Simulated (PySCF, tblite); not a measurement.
# C₃H₉BFP: geometry, infrared bands and NMR shifts

Wanted: the infrared bands and NMR shifts of C₃H₉BFP (`[BH3-][P@H+]1C[C@@H](F)C1`), by calculation.

Programs: tblite 0.8.0 and PySCF 2.14.0, with density-fitted response routines of our own. Each step states its level of theory. These are calculated values for one molecule in the gas phase, unless marked as measured. Atoms count from 0, in the outputs and in this text.

## 1. The molecule as given

15 atoms, charge 0, multiplicity 1; geometry from: force field or distance geometry start.

Bonds of the start (Å): B0–P1 1.87, P1–C2 1.78, C2–C3 1.52, C3–F4 1.36, C3–C5 1.53, C5–P1 1.83, B0–H6 1.20, B0–H7 1.19, B0–H8 1.20, P1–H9 1.40, C2–H10 1.10, C2–H11 1.11, C3–H12 1.12, C5–H13 1.10, C5–H14 1.09.

## 2. Relaxing the molecule with GFN2-xTB

What the job is given:

```
{"job": {"kind": "relax", "xc": "GFN2-xTB", "basis": "xTB"}, "charge": 0, "multiplicity": 1}
B      2.210200    -0.112400    -0.180500
P      0.508700     0.262300     0.498700
C     -0.735700     0.872000    -0.616800
C     -1.729100     0.133200     0.264900
F     -2.963600    -0.100300    -0.245500
C     -0.743300    -1.030200     0.179700
H      2.993400     0.618400     0.356000
H      2.297200     0.007400    -1.364100
H      2.502800    -1.226400     0.160300
H      0.420200     0.842000     1.770900
H     -0.930800     1.956000    -0.621900
H     -0.734700     0.432200    -1.640900
H     -1.675200     0.549500     1.298400
H     -0.586400    -1.407400    -0.845100
H     -0.838000    -1.788200     0.964000
```

Launch:

```sh
OMP_NUM_THREADS=1 python probes_run.py task.json out
```

This one command runs all jobs of the session in turn.

The log of the run:

```text
step      E/eV     max force
  0    -528.62640    4.156
  1    -529.08317    1.660
  2    -529.37057    1.239
  3    -529.59693    1.008
  4    -529.67969    0.792
  5    -529.74073    0.520
  6    -529.77266    0.434
  7    -529.80527    0.580
  8    -529.83578    0.403
  9    -529.86029    0.428
 10    -529.88741    0.522
 11    -529.91782    0.557
 12    -529.94929    0.493
 13    -529.97939    0.405
 14    -529.99722    0.256
 15    -530.00594    0.227
 16    -530.01278    0.211
 17    -530.01981    0.220
 18    -530.02789    0.223
 19    -530.03696    0.220
 20    -530.04573    0.215
 21    -530.05342    0.309
 22    -530.05996    0.325
 23    -530.06458    0.220
 24    -530.06695    0.111
 25    -530.06823    0.099
 26    -530.06951    0.132
 27    -530.07118    0.171
 28    -530.07327    0.162
 29    -530.07530    0.121
 30    -530.07699    0.096
 31    -530.07844    0.109
 32    -530.07996    0.117
 33    -530.08197    0.146
 34    -530.08474    0.141
 35    -530.08846    0.188
 36    -530.09303    0.219
 37    -530.09855    0.193
 38    -530.10402    0.197
 39    -530.10912    0.145
 40    -530.11310    0.180
 41    -530.11616    0.130
 42    -530.11805    0.128
 43    -530.11997    0.111
 44    -530.12146    0.112
 45    -530.12263    0.104
 46    -530.12363    0.069
 47    -530.12443    0.059
 48    -530.12506    0.059
 49    -530.12549    0.050
 50    -530.12577    0.042
 51    -530.12598    0.031
 52    -530.12616    0.032
 53    -530.12630    0.023
 54    -530.12638    0.024
 55    -530.12643    0.020
 56    -530.12650    0.023
 57    -530.12660    0.023
 58    -530.12669    0.024
 59    -530.12677    0.022
 60    -530.12683    0.020
 61    -530.12689    0.020
 62    -530.12697    0.021
 63    -530.12710    0.032
 64    -530.12726    0.037
 65    -530.12743    0.033
 66    -530.12760    0.041
 67    -530.12773    0.034
 68    -530.12784    0.024
 69    -530.12794    0.028
 70    -530.12807    0.040
 71    -530.12826    0.064
 72    -530.12851    0.069
 73    -530.12869    0.046
 74    -530.12877    0.015
 75    -530.12879    0.012
 76    -530.12880    0.011
 77    -530.12881    0.009
```

Step by step: (not every step is listed)

```csv
step,energy from step 0 (eV),largest force (eV/Å)
0,0.0000,4.1556
1,-0.4568,1.6605
2,-0.7442,1.2394
3,-0.9705,1.0075
4,-1.0533,0.7925
5,-1.1143,0.5202
6,-1.1463,0.4336
7,-1.1789,0.5797
8,-1.2094,0.4035
14,-1.3708,0.2563
20,-1.4193,0.2150
26,-1.4431,0.1318
32,-1.4536,0.1170
38,-1.4776,0.1969
44,-1.4951,0.1119
50,-1.4994,0.0420
56,-1.5001,0.0227
62,-1.5006,0.0215
68,-1.5014,0.0243
72,-1.5021,0.0689
73,-1.5023,0.0458
74,-1.5024,0.0152
75,-1.5024,0.0116
76,-1.5024,0.0106
77,-1.5024,0.0094
```

Close pairs (by a distance rule), those that changed most:

```csv
bond,before (Å),after (Å),change (Å)
P1–C2,1.779,1.860,+0.081
B0–P1,1.870,1.914,+0.044
P1–C5,1.828,1.859,+0.032
C2–H11,1.115,1.091,-0.023
C3–H12,1.115,1.095,-0.021
C3–F4,1.356,1.374,+0.018
C2–H10,1.101,1.088,-0.014
C2–C3,1.520,1.533,+0.013
```

The next job starts from the end point, and lists it.

## 3. Vibrational analysis with GFN2-xTB

What the job is given:

```
{"job": {"kind": "ir", "xc": "GFN2-xTB", "basis": "xTB"}, "charge": 0, "multiplicity": 1}
B      2.353458    -0.182144    -0.328086
P      0.644069     0.154675     0.463897
C     -0.711187     1.112847    -0.375229
C     -1.743467     0.078186     0.087565
F     -2.674604    -0.238801    -0.871445
C     -0.762571    -1.059460     0.394225
H      2.924879     0.859176    -0.310495
H      2.055877    -0.557279    -1.419367
H      2.856509    -1.017198     0.351563
H      0.457167     0.625692     1.770976
H     -0.890417     2.145101    -0.082941
H     -0.579549     1.061971    -1.457471
H     -2.311256     0.401873     0.966029
H     -0.642545    -1.704983    -0.477871
H     -0.980779    -1.671668     1.266738
```

The log of the run:

```text
mode    cm-1     km/mol
  1      75.9      8.39
  2     105.4      2.88
  3     173.2      3.46
  4     176.4      0.06
  5     363.2      6.74
  6     402.3     12.42
  7     460.7      1.84
  8     560.7      7.93
  9     632.0      0.88
 10     675.6     27.94
 11     712.0     29.86
 12     760.6     31.93
 13     764.2      4.76
 14     817.5      4.79
 15     857.7      6.37
 16     904.2     57.56
 17     949.3    164.46
 18     983.4      1.99
 19    1050.5     64.72
 20    1069.1      3.13
 21    1072.1    132.86
 22    1140.6     15.23
 23    1157.3      0.05
 24    1175.0     46.56
 25    1187.4     27.09
 26    1196.0     26.55
 27    1239.8      3.72
 28    1301.6     27.64
 29    1415.7     11.40
 30    1423.3      3.09
 31    2224.8    307.91
 32    2435.1    115.02
 33    2466.7    139.60
 34    2471.5    135.04
 35    2932.5     29.52
 36    2979.6      1.17
 37    2983.8      7.72
 38    3005.4     11.21
 39    3008.2     11.65
```

The strongest bands and the atoms that carry them (share of the mass-weighted mode):

```csv
cm⁻¹,km/mol,atoms
904,57.6,"C2 24 %, C5 24 %, F4 13 %"
949,164.5,"H9 34 %, H14 10 %, H10 10 %"
1050,64.7,"C3 42 %, F4 15 %"
1072,132.9,"H7 28 %, H8 26 %, H6 26 %, B0 15 %"
2225,307.9,H9 97 %
2435,115.0,H7 93 %
2467,139.6,H8 90 %
2472,135.0,H6 90 %
```

## 4. Shielding tensors: PBE0/pcSseg-1

Settings changed since step 3:

```diff
@@ -1,2 +1,2 @@
-{"job": {"kind": "ir", "xc": "GFN2-xTB", "basis": "xTB"}, "charge": 0, "multiplicity": 1}
+{"job": {"kind": "nmr", "xc": "PBE0", "basis": "pcSseg-1"}, "charge": 0, "multiplicity": 1}
 B      2.353458    -0.182144    -0.328086
```

With the program's defaults for keys left out, this is: GIAO PBE0/pcSseg-1 NMR shielding, non-relativistic, gas phase.

The log of the run:

```text
coarse grid: 12640 points
cycle   1  E = -585.1692304675  dE =  6.627e-01  |g| = 5.964e-01  |ddm| = 3.317e+00
cycle   2  E = -585.1392402279  dE =  2.999e-02  |g| = 7.571e-01  |ddm| = 1.307e+00
cycle   3  E = -585.2529575196  dE = -1.137e-01  |g| = 9.487e-02  |ddm| = 7.071e-01
cycle   4  E = -585.2546409391  dE = -1.683e-03  |g| = 2.750e-02  |ddm| = 9.084e-02
cycle   5  E = -585.2548023995  dE = -1.615e-04  |g| = 6.650e-03  |ddm| = 2.909e-02
cycle   6  E = -585.2548139082  dE = -1.151e-05  |g| = 1.794e-03  |ddm| = 1.098e-02
cycle   7  E = -585.2548147657  dE = -8.576e-07  |g| = 4.399e-04  |ddm| = 2.087e-03
final grid: 116712 points
cycle   8  E = -585.2977987858  dE = -3.815e-05  |g| = 7.732e-03  |ddm| = 2.813e-02
cycle   9  E = -585.2977922820  dE =  6.504e-06  |g| = 9.733e-03  |ddm| = 1.375e-02
cycle  10  E = -585.2978137910  dE = -2.151e-05  |g| = 1.193e-03  |ddm| = 7.705e-03
cycle  11  E = -585.2978140874  dE = -2.964e-07  |g| = 1.903e-04  |ddm| = 1.201e-03
cycle  12  E = -585.2978140939  dE = -6.575e-09  |g| = 6.251e-05  |ddm| = 2.552e-04
cycle  13  E = -585.2978140950  dE = -1.029e-09  |g| = 1.631e-05  |ddm| = 1.036e-04
cycle  14  E = -585.2978140950  dE = -7.230e-11  |g| = 4.101e-06  |ddm| = 2.248e-05
converged SCF energy = -585.2978140950

GIAO shielding tensors (ppm)
atom      isotropic    diamagn.    paramagn.     s11        s22        s33       span
  0 B      148.709     188.167     -39.458    141.858    146.457    157.811     15.953
  1 P      400.149     966.398    -566.250    327.527    393.386    479.533    152.007
  2 C      152.087     257.057    -104.970    132.435    145.597    178.229     45.794
  3 C      100.524     247.084    -146.561     67.202     81.170    153.199     85.997
  4 F      330.685     470.593    -139.908    255.729    353.821    382.505    126.776
  5 C      152.025     257.057    -105.032    132.384    145.366    178.326     45.943
  6 H       30.681      28.012       2.669     27.206     28.915     35.922      8.716
  7 H       30.715      28.805       1.909     26.895     30.222     35.027      8.132
  8 H       30.670      28.014       2.656     27.208     28.915     35.887      8.678
  9 H       27.001      30.172      -3.171     23.305     24.938     32.760      9.455
 10 H       28.988      30.793      -1.805     25.389     26.213     35.363      9.974
 11 H       29.062      31.711      -2.649     26.241     27.979     32.965      6.725
 12 H       26.448      30.521      -4.073     22.795     27.422     29.126      6.331
 13 H       29.058      31.726      -2.668     26.233     28.004     32.938      6.705
 14 H       28.982      30.801      -1.819     25.384     26.215     35.347      9.964
```

Run time: 17 s. Hardware: 1 thread of Arm Neoverse V1, shared host; peak memory 0.72 GiB.

Shifts follow as δ = σ(reference) − σ, with reference shieldings (ppm) from runs at the same level and on the same kind of geometry: ¹H TMS 31.72, ¹³C TMS 186.9, ¹⁹F CFCl3 170.9, ³¹P H3PO4 318.4, ¹¹B BF3·OEt2 100.1. The references are single molecules in the gas phase, so shifts against H2O, NH3, PH3, H3PO4 or CFCl3 are not on the usual liquid scales and can be off by tens of ppm. Atoms listed in one row are averaged.

```csv
atoms,environment,σ (ppm),δ (ppm),δ scaled to CDCl3
C3,sp3 CH bonded to F,100.5,86.4,82.4
"C2, C5",sp3 CH2 bonded to P,152.1,34.9,32.1
H12,hydrogen on an sp3 CH bonded to F,26.45,5.27,5.07
H9,"hydrogen on a phosphorus bonded to 2 C, B, in a 4-membered ring",27.00,4.72,–
"H10, H14",hydrogen on an sp3 CH2 bonded to P,28.98,2.73,2.68
"H11, H13",hydrogen on an sp3 CH2 bonded to P,29.06,2.66,2.61
"H6, H7, H8",hydrogen on a boron bonded to P,30.69,1.03,–
B0,"boron bonded to P, 3 H",148.7,-48.6,–
P1,"phosphorus bonded to 2 C, B, H, in a 4-membered ring",400.1,-81.8,–
F4,fluorine on an sp3 carbon,330.7,-159.7,–
```

The scaled column applies a straight-line fit of computed shieldings to shifts measured in CDCl3, and one for carbons that bear F (root-mean-square error 0.16 ppm for H, 1.9 ppm for C).

The run also stored atomic charges by several schemes (e):

```
 atoms  Mulliken    IAO  Hirshfeld  ESP fit
    B0     -0.19  -0.66      -0.15    -0.31
    P1      0.29   0.88       0.37     0.51
C2, C5     -0.41  -0.47      -0.11    -0.44
    C3      0.21   0.19       0.07     0.43
    F4     -0.32  -0.32      -0.12    -0.29
```

Mayer bond orders: B0–P1 0.82, P1–C2 0.95, C2–C3 0.99, C3–F4 0.91, C3–C5 0.99, C5–P1 0.95.

Ring of atoms P1, C2, C3, C5: NICS(0) -3.7, NICS(1) -2.6, NICS(1)zz 2.5 ppm (means of both faces; NICS(1) differs between them: -3.7 and -1.6).

## 5. Results

| quantity | value |
| --- | --- |
| strongest single infrared mode (GFN2-xTB) | 2225 cm⁻¹, 308 km/mol |
| zero-point energy (GFN2-xTB) | 70.5 kcal/mol |
| ¹³C shifts against TMS (PBE0/pcSseg-1, means over atoms taken as alike) | 86.4, 34.9 ppm |
| ¹H shifts against TMS (PBE0/pcSseg-1, means over atoms taken as alike) | 5.27, 4.72, 2.73, 2.66, 1.03 ppm |
| ¹¹B shifts against BF3·OEt2 (PBE0/pcSseg-1) | -48.6 ppm |
| ³¹P shifts against H3PO4 (PBE0/pcSseg-1) | -81.8 ppm |
| ¹⁹F shifts against CFCl3 (PBE0/pcSseg-1) | -159.7 ppm |

What this shows: The optimisation took 77 steps and gained 1.502 eV; among the close pairs (by a distance rule), P1–C2 changed most, from 1.779 to 1.860 Å. All 39 modes are real, so the xTB geometry is a minimum. The strongest single mode, at 2225 cm⁻¹, moves mainly H9. Unscaled tight-binding wavenumbers are off by several per cent, some by more. Its intensities can rank the bands wrongly. C3 (sp3 CH bonded to F) lies farthest downfield among carbon, at 86.4 ppm; pulled downfield by the heteroatom. H12 (hydrogen on an sp3 CH bonded to F) lies farthest downfield among hydrogen, at 5.27 ppm; its carbon carries F, an electronegative neighbour. At PBE0/pcSseg-1: Shielding is most anisotropic at P1 (span 152 ppm, paramagnetic term -566 ppm).
